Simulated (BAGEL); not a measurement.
# One shape, several levels: SiH4O3 (SMILES O[SiH](O)O)

Wanted: a comparison of 3 runs (HF/STO-3G, HF/6-31G*, HF/6-311+G**) of SiH4O3. 

The results are computed with BAGEL 1.2.2.

## Step 1: The molecule

SiH4O3 has 8 atoms, charge 0, and is taken as a singlet. SMILES: `O[SiH](O)O`. One bond was lengthened or shortened from a relaxed shape.

Bond lengths: O1–Si2 1.630 Å, Si2–O3 1.641 Å, Si2–O4 1.633 Å, O1–H5 0.959 Å, Si2–H6 1.476 Å, O3–H7 1.102 Å, O4–H8 0.958 Å. Angles: O1–Si2–O3 114.4°, O1–Si2–O4 109.0°, O3–Si2–O4 105.0°, O1–Si2–H6 104.5°, O3–Si2–H6 110.6°, O4–Si2–H6 113.5°, Si2–O1–H5 117.6°, Si2–O3–H7 117.9°, Si2–O4–H8 116.6°.

## Step 2: A single-point energy at HF/STO-3G (density fitting with qzvpp-jkfit) (run 1)

input.json reads:

```json
{ "bagel": [

{
  "title": "molecule",
  "basis": "sto-3g",
  "df_basis": "qzvpp-jkfit",
  "angstrom": "true",
  "geometry": [
    { "atom": "O", "xyz": [      -0.050942,       1.587884,      -0.313547 ] },
    { "atom": "Si", "xyz": [      -0.280442,       0.051684,       0.180653 ] },
    { "atom": "O", "xyz": [       1.060458,      -0.892016,       0.107953 ] },
    { "atom": "O", "xyz": [      -1.359642,      -0.670616,      -0.809847 ] },
    { "atom": "H", "xyz": [       0.067958,       1.738884,      -1.253047 ] },
    { "atom": "H", "xyz": [      -0.751642,       0.178484,       1.573453 ] },
    { "atom": "H", "xyz": [       1.894900,      -0.655000,       0.786800 ] },
    { "atom": "H", "xyz": [      -1.250542,      -1.612616,      -0.948247 ] }
  ]
},

{
  "title": "hf"
},

{
  "title": "print",
  "file": "orbitals.molden",
  "orbitals": "true"
}

]}
```

The run is started by

```
$ BAGEL_NUM_THREADS=1 BAGEL input.json > input.out
```

Log:

```text
* using 1 threads per process

  ===============================================================
  ===============================================================

  *** Geometry ***

  { "atom" : "O", "xyz" : [     -0.096266,      3.000666,     -0.592518 ] },
  { "atom" : "Si", "xyz" : [     -0.529959,      0.097669,      0.341385 ] },
  { "atom" : "O", "xyz" : [      2.003975,     -1.685666,      0.204002 ] },
  { "atom" : "O", "xyz" : [     -2.569351,     -1.267281,     -1.530389 ] },
  { "atom" : "H", "xyz" : [      0.128422,      3.286015,     -2.367916 ] },
  { "atom" : "H", "xyz" : [     -1.420398,      0.337286,      2.973395 ] },
  { "atom" : "H", "xyz" : [      3.580842,     -1.237771,      1.486837 ] },
  { "atom" : "H", "xyz" : [     -2.363182,     -3.047403,     -1.791927 ] },

  Number of auxiliary basis functions:      431

  Since a DF basis is specified, we compute 2- and 3-index integrals:
    o Being stored without compression. Storage requirement is 0.003 GB

  Number of basis functions:       28
  Number of electrons      :       42

    * METHOD: MOLECULE                             0.22

  *** RHF ***

  === Nuclear Repulsion ===
   188.4277999016

      * DIIS with orbital gradients will be used.

  === RHF iteration (sto-3g) ===
      0       -509.35920325          0.02163311           0.02
      1       -509.47582938          0.00410498           0.02
      2       -509.48003317          0.00078806           0.02
      3       -509.48028073          0.00011785           0.02
      4       -509.48028605          0.00003420           0.02
      5       -509.48028672          0.00000589           0.02
      6       -509.48028674          0.00000096           0.02
      7       -509.48028674          0.00000023           0.02
      8       -509.48028674          0.00000005           0.02
      9       -509.48028674          0.00000002           0.02
     10       -509.48028674          0.00000000           0.02
    * SCF iteration converged.

    * Permanent dipole moment:
           (   -0.374947,     0.303908,    -0.089225) a.u.

    * METHOD: HF                                   0.33

    * METHOD: PRINT                                0.00

  ===============================================================
```

Wall time 0.73 s (1 thread of Arm Neoverse N1, shared host); peak memory 0.081 GiB.

## Step 3: A single-point energy at HF/6-31G(d) (density fitting with qzvpp-jkfit, spherical functions) (run 2)

hf.json reads:

```json
{ "bagel" : [

{
  "title" : "molecule",
  "basis" : "6-31gs.json",
  "df_basis" : "qzvpp-jkfit",
  "angstrom" : true,
  "geometry" : [
    { "atom" : "O", "xyz" : [   -0.050942,    1.587884,   -0.313547 ] },
    { "atom" : "Si", "xyz" : [   -0.280442,    0.051684,    0.180653 ] },
    { "atom" : "O", "xyz" : [    1.060458,   -0.892016,    0.107953 ] },
    { "atom" : "O", "xyz" : [   -1.359642,   -0.670616,   -0.809847 ] },
    { "atom" : "H", "xyz" : [    0.067958,    1.738884,   -1.253047 ] },
    { "atom" : "H", "xyz" : [   -0.751642,    0.178484,    1.573453 ] },
    { "atom" : "H", "xyz" : [    1.894900,   -0.655000,    0.786800 ] },
    { "atom" : "H", "xyz" : [   -1.250542,   -1.612616,   -0.948247 ] }
  ]
},
{ "title" : "hf" },
{ "title" : "print", "file" : "orbitals.molden", "orbitals" : true }

]}
```

The basis set 6-31G* is read from a file made from the Basis Set Exchange's data (not shown).

The run is started by

```
$ BAGEL_NUM_THREADS=1 BAGEL hf.json > hf.out
```

Log:

```text
* using 1 threads per process

  ===============================================================
  ===============================================================

  *** Geometry ***

  { "atom" : "O", "xyz" : [     -0.096266,      3.000666,     -0.592518 ] },
  { "atom" : "Si", "xyz" : [     -0.529959,      0.097669,      0.341385 ] },
  { "atom" : "O", "xyz" : [      2.003975,     -1.685666,      0.204002 ] },
  { "atom" : "O", "xyz" : [     -2.569351,     -1.267281,     -1.530389 ] },
  { "atom" : "H", "xyz" : [      0.128422,      3.286015,     -2.367916 ] },
  { "atom" : "H", "xyz" : [     -1.420398,      0.337286,      2.973395 ] },
  { "atom" : "H", "xyz" : [      3.580842,     -1.237771,      1.486837 ] },
  { "atom" : "H", "xyz" : [     -2.363182,     -3.047403,     -1.791927 ] },

  Number of auxiliary basis functions:      431

  Since a DF basis is specified, we compute 2- and 3-index integrals:
    o Being stored without compression. Storage requirement is 0.016 GB

  Number of basis functions:       68
  Number of electrons      :       42

    * METHOD: MOLECULE                             0.29

  *** RHF ***

  === Nuclear Repulsion ===
   188.4277999016

      * DIIS with orbital gradients will be used.

  === RHF iteration (6-31gs.json) ===
      0       -515.58771604          0.03231271           0.06
      1       -515.81603304          0.01969177           0.06
      2       -515.94439646          0.00152109           0.06
      3       -515.94546807          0.00033693           0.06
      4       -515.94551343          0.00014197           0.06
      5       -515.94552180          0.00002737           0.06
      6       -515.94552246          0.00000644           0.06
      7       -515.94552250          0.00000132           0.06
      8       -515.94552250          0.00000037           0.06
      9       -515.94552250          0.00000014           0.06
     10       -515.94552250          0.00000005           0.06
     11       -515.94552250          0.00000002           0.06
     12       -515.94552250          0.00000001           0.06
    * SCF iteration converged.

    * Permanent dipole moment:
           (   -0.675182,     0.391252,    -0.002557) a.u.

    * METHOD: HF                                   0.91

    * METHOD: PRINT                                0.03

  ===============================================================
```

Wall time 1.4 s (1 thread of Arm Neoverse N1, shared host); peak memory 0.089 GiB.

## Step 4: The energy at HF/6-311+G(d,p) (density fitting with qzvpp-jkfit) (run 3)

calc.json reads:

```json
{ "bagel": [

{
  "title": "molecule",
  "basis": "6-311+gss.json",
  "df_basis": "qzvpp-jkfit",
  "angstrom": true,
  "geometry": [
    { "atom": "O", "xyz": [   -0.050942,    1.587884,   -0.313547 ] },
    { "atom": "Si", "xyz": [   -0.280442,    0.051684,    0.180653 ] },
    { "atom": "O", "xyz": [    1.060458,   -0.892016,    0.107953 ] },
    { "atom": "O", "xyz": [   -1.359642,   -0.670616,   -0.809847 ] },
    { "atom": "H", "xyz": [    0.067958,    1.738884,   -1.253047 ] },
    { "atom": "H", "xyz": [   -0.751642,    0.178484,    1.573453 ] },
    { "atom": "H", "xyz": [    1.894900,   -0.655000,    0.786800 ] },
    { "atom": "H", "xyz": [   -1.250542,   -1.612616,   -0.948247 ] }
  ]
},
{ "title": "hf" },
{ "title": "print", "file": "orbitals.molden", "orbitals": true }

]}
```

The basis set 6-311+G** is read from a file made from the Basis Set Exchange's data (not shown).

The run is started by

```
$ BAGEL_NUM_THREADS=1 BAGEL calc.json > calc.out
```

Log:

```text
* using 1 threads per process

  ===============================================================
  ===============================================================

  *** Geometry ***

  { "atom" : "O", "xyz" : [     -0.096266,      3.000666,     -0.592518 ] },
  { "atom" : "Si", "xyz" : [     -0.529959,      0.097669,      0.341385 ] },
  { "atom" : "O", "xyz" : [      2.003975,     -1.685666,      0.204002 ] },
  { "atom" : "O", "xyz" : [     -2.569351,     -1.267281,     -1.530389 ] },
  { "atom" : "H", "xyz" : [      0.128422,      3.286015,     -2.367916 ] },
  { "atom" : "H", "xyz" : [     -1.420398,      0.337286,      2.973395 ] },
  { "atom" : "H", "xyz" : [      3.580842,     -1.237771,      1.486837 ] },
  { "atom" : "H", "xyz" : [     -2.363182,     -3.047403,     -1.791927 ] },

  Number of auxiliary basis functions:      431

  Since a DF basis is specified, we compute 2- and 3-index integrals:
    o Being stored without compression. Storage requirement is 0.050 GB

  Number of basis functions:      120
  Number of electrons      :       42

    * METHOD: MOLECULE                             0.37

  *** RHF ***

  === Nuclear Repulsion ===
   188.4277999016

      * DIIS with orbital gradients will be used.

  === RHF iteration (6-311+gss.json) ===
      0       -515.50148348          0.03646349           0.12
      1       -515.81441855          0.02587121           0.12
      2       -516.05932474          0.00162975           0.12
      3       -516.06143772          0.00054937           0.12
      4       -516.06158353          0.00018385           0.12
      5       -516.06160531          0.00003929           0.12
      6       -516.06160679          0.00001094           0.12
      7       -516.06160689          0.00000264           0.12
      8       -516.06160690          0.00000133           0.12
      9       -516.06160690          0.00000048           0.12
     10       -516.06160690          0.00000018           0.12
     11       -516.06160690          0.00000009           0.12
     12       -516.06160690          0.00000002           0.12
     13       -516.06160690          0.00000001           0.12
    * SCF iteration converged.

    * Permanent dipole moment:
           (   -0.654165,     0.380981,    -0.072354) a.u.

    * METHOD: HF                                   1.95

    * METHOD: PRINT                                0.08

  ===============================================================
```

It took 2.6 s on 1 thread of Arm Neoverse N1, shared host; peak memory 0.15 GiB.

## Step 5: Overview of the runs

```
run                                                              level  energy (Eh)  dipole moment (D)  HOMO energy (eV)  LUMO energy (eV)  wall time
  1                       HF/STO-3G (density fitting with qzvpp-jkfit)  -509.480287               1.25             -9.31             12.07     0.73 s
  2  HF/6-31G* (density fitting with qzvpp-jkfit, spherical functions)  -515.945523               1.98            -12.84              4.54      1.4 s
  3                    HF/6-311+G** (density fitting with qzvpp-jkfit)  -516.061607               1.93            -13.06              1.50      2.6 s
```

## Step 6: What came out

| quantity | value |
| --- | --- |
| run 3: total energy | -516.06161 Eh |
| run 3: dipole moment | 1.93 D |
| run 3: HOMO energy | -13.06 eV |
| run 3: LUMO energy | 1.50 eV |
| run 3: HOMO–LUMO gap | 14.56 eV |

**Reading.** The dipole moment runs from 1.25 D (HF/STO-3G) to 1.98 D (HF/6-31G*). The HOMO–LUMO gap runs from 14.56 eV (HF/6-311+G**) to 21.39 eV (HF/STO-3G). In run 1 the basis is minimal, so dipoles, gaps and forces are rough. All runs together took 4.7 s, the longest 2.6 s.
